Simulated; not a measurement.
Task: a ladder of methods at one geometry of C3H7BSi, SMILES B[SiH]1CC1=C, with the program's Python interface. Give the script and its output. Level of theory (for the species named): r2scan0, def2-SVP basis, multiplicity 1. The script varies functional: r2scan0, r2scan, lda, hse06, pbe0.

| atom | x (Å) | y (Å) | z (Å) |
| --- | --- | --- | --- |
| B | -0.3221 | 1.2400 | 1.8049 |
| Si | -1.0884 | 0.4531 | 0.1907 |
| C | -0.1457 | 0.5894 | -1.2469 |
| C | 0.3813 | -0.6729 | -0.5868 |
| C | 1.0662 | -1.7821 | -0.5679 |
| H | -1.0030 | 2.1163 | 2.3658 |
| H | 0.6951 | 0.9308 | 2.2315 |
| H | -2.2957 | -0.3014 | 0.2004 |
| H | -0.6463 | 0.4367 | -2.1467 |
| H | 0.6805 | 1.3663 | -1.1764 |
| H | 1.7760 | -1.9579 | -1.3171 |
| H | 0.9791 | -2.4736 | 0.2824 |

`methods_c3h7bsi.py`
```python
'''C3H7BSi at several levels of theory.'''

from pathlib import Path

import dft as az
import numpy as np


def main() -> None:
    geometry = (
        az.Crystal.molecule()
        .atom('B', [-0.3221, 1.24, 1.8049])
        .atom('Si', [-1.0884, 0.4531, 0.1907])
        .atom('C', [-0.1457, 0.5894, -1.2469])
        .atom('C', [0.3813, -0.6729, -0.5868])
        .atom('C', [1.0662, -1.7821, -0.5679])
        .atom('H', [-1.003, 2.1163, 2.3658])
        .atom('H', [0.6951, 0.9308, 2.2315])
        .atom('H', [-2.2957, -0.3014, 0.2004])
        .atom('H', [-0.6463, 0.4367, -2.1467])
        .atom('H', [0.6805, 1.3663, -1.1764])
        .atom('H', [1.776, -1.9579, -1.3171])
        .atom('H', [0.9791, -2.4736, 0.2824])
    )

    model = geometry.calculation().basis(gaussian='def2-SVP')

    print('functional    E (Ha)        dipole (D)   HOMO (eV)  LUMO (eV)')
    for name in ['r2scan0', 'r2scan', 'lda', 'hse06', 'pbe0']:
        r = model.functional(name).forces().orbitals().run(runs_dir='runs').report
        lines = Path(r['orbitals_path']).read_text().splitlines()
        field_of = lambda key: [line.split('=')[1].strip() for line in lines if line.startswith(key)]
        orbitals = [(27.211386 * float(e), s, float(n)) for e, s, n in zip(field_of('Ene='), field_of('Spin='), field_of('Occup='))]
        homo = max(e for e, _, n in orbitals if n > 0.5)
        lumo = min(e for e, _, n in orbitals if n < 0.5)
        dipole = 4.803205 * np.linalg.norm(r['charge_distribution']['dipole_moment_e_ang'])
        print(f'{name:10s} {r["free_energy_ev"] / 27.211386246:14.6f} {dipole:9.3f} {homo:11.3f} {lumo:10.3f}')


if __name__ == '__main__':
    main()
```

```console
$ python methods_c3h7bsi.py
functional    E (Ha)        dipole (D)   HOMO (eV)  LUMO (eV)
r2scan0       -432.372071     1.009      -5.959     -2.254
r2scan        -432.388397     1.001      -5.059     -3.032
lda           -429.938092     1.114      -5.042     -3.502
hse06         -432.189982     0.990      -5.469     -2.782
pbe0          -432.205611     0.991      -5.855     -2.401
```

What to keep in mind:
- These settings explore the input space; basis and method may be short of convergence.
- The geometry is a force-field or estimated start, not a minimum of this method, and the basis set is short of its limit. A lower total doesn't mark the better method: functionals have no common bound, and MP2 and coupled cluster aren't variational.
- Levels such as HOMO and LUMO are orbital energies: with these approximate functionals they aren't the ionisation energy and electron affinity, and their gap isn't the fundamental gap.
- hse06 follows the composition of plane-wave codes, whose totals differ by tens of mHa, up to about 0.1 Ha, from the form usual in Gaussian-basis programs (wpbeh).
- Finished in 23 s on 1 thread of Arm Neoverse V2 (shared host), peak memory 0.3 GiB.
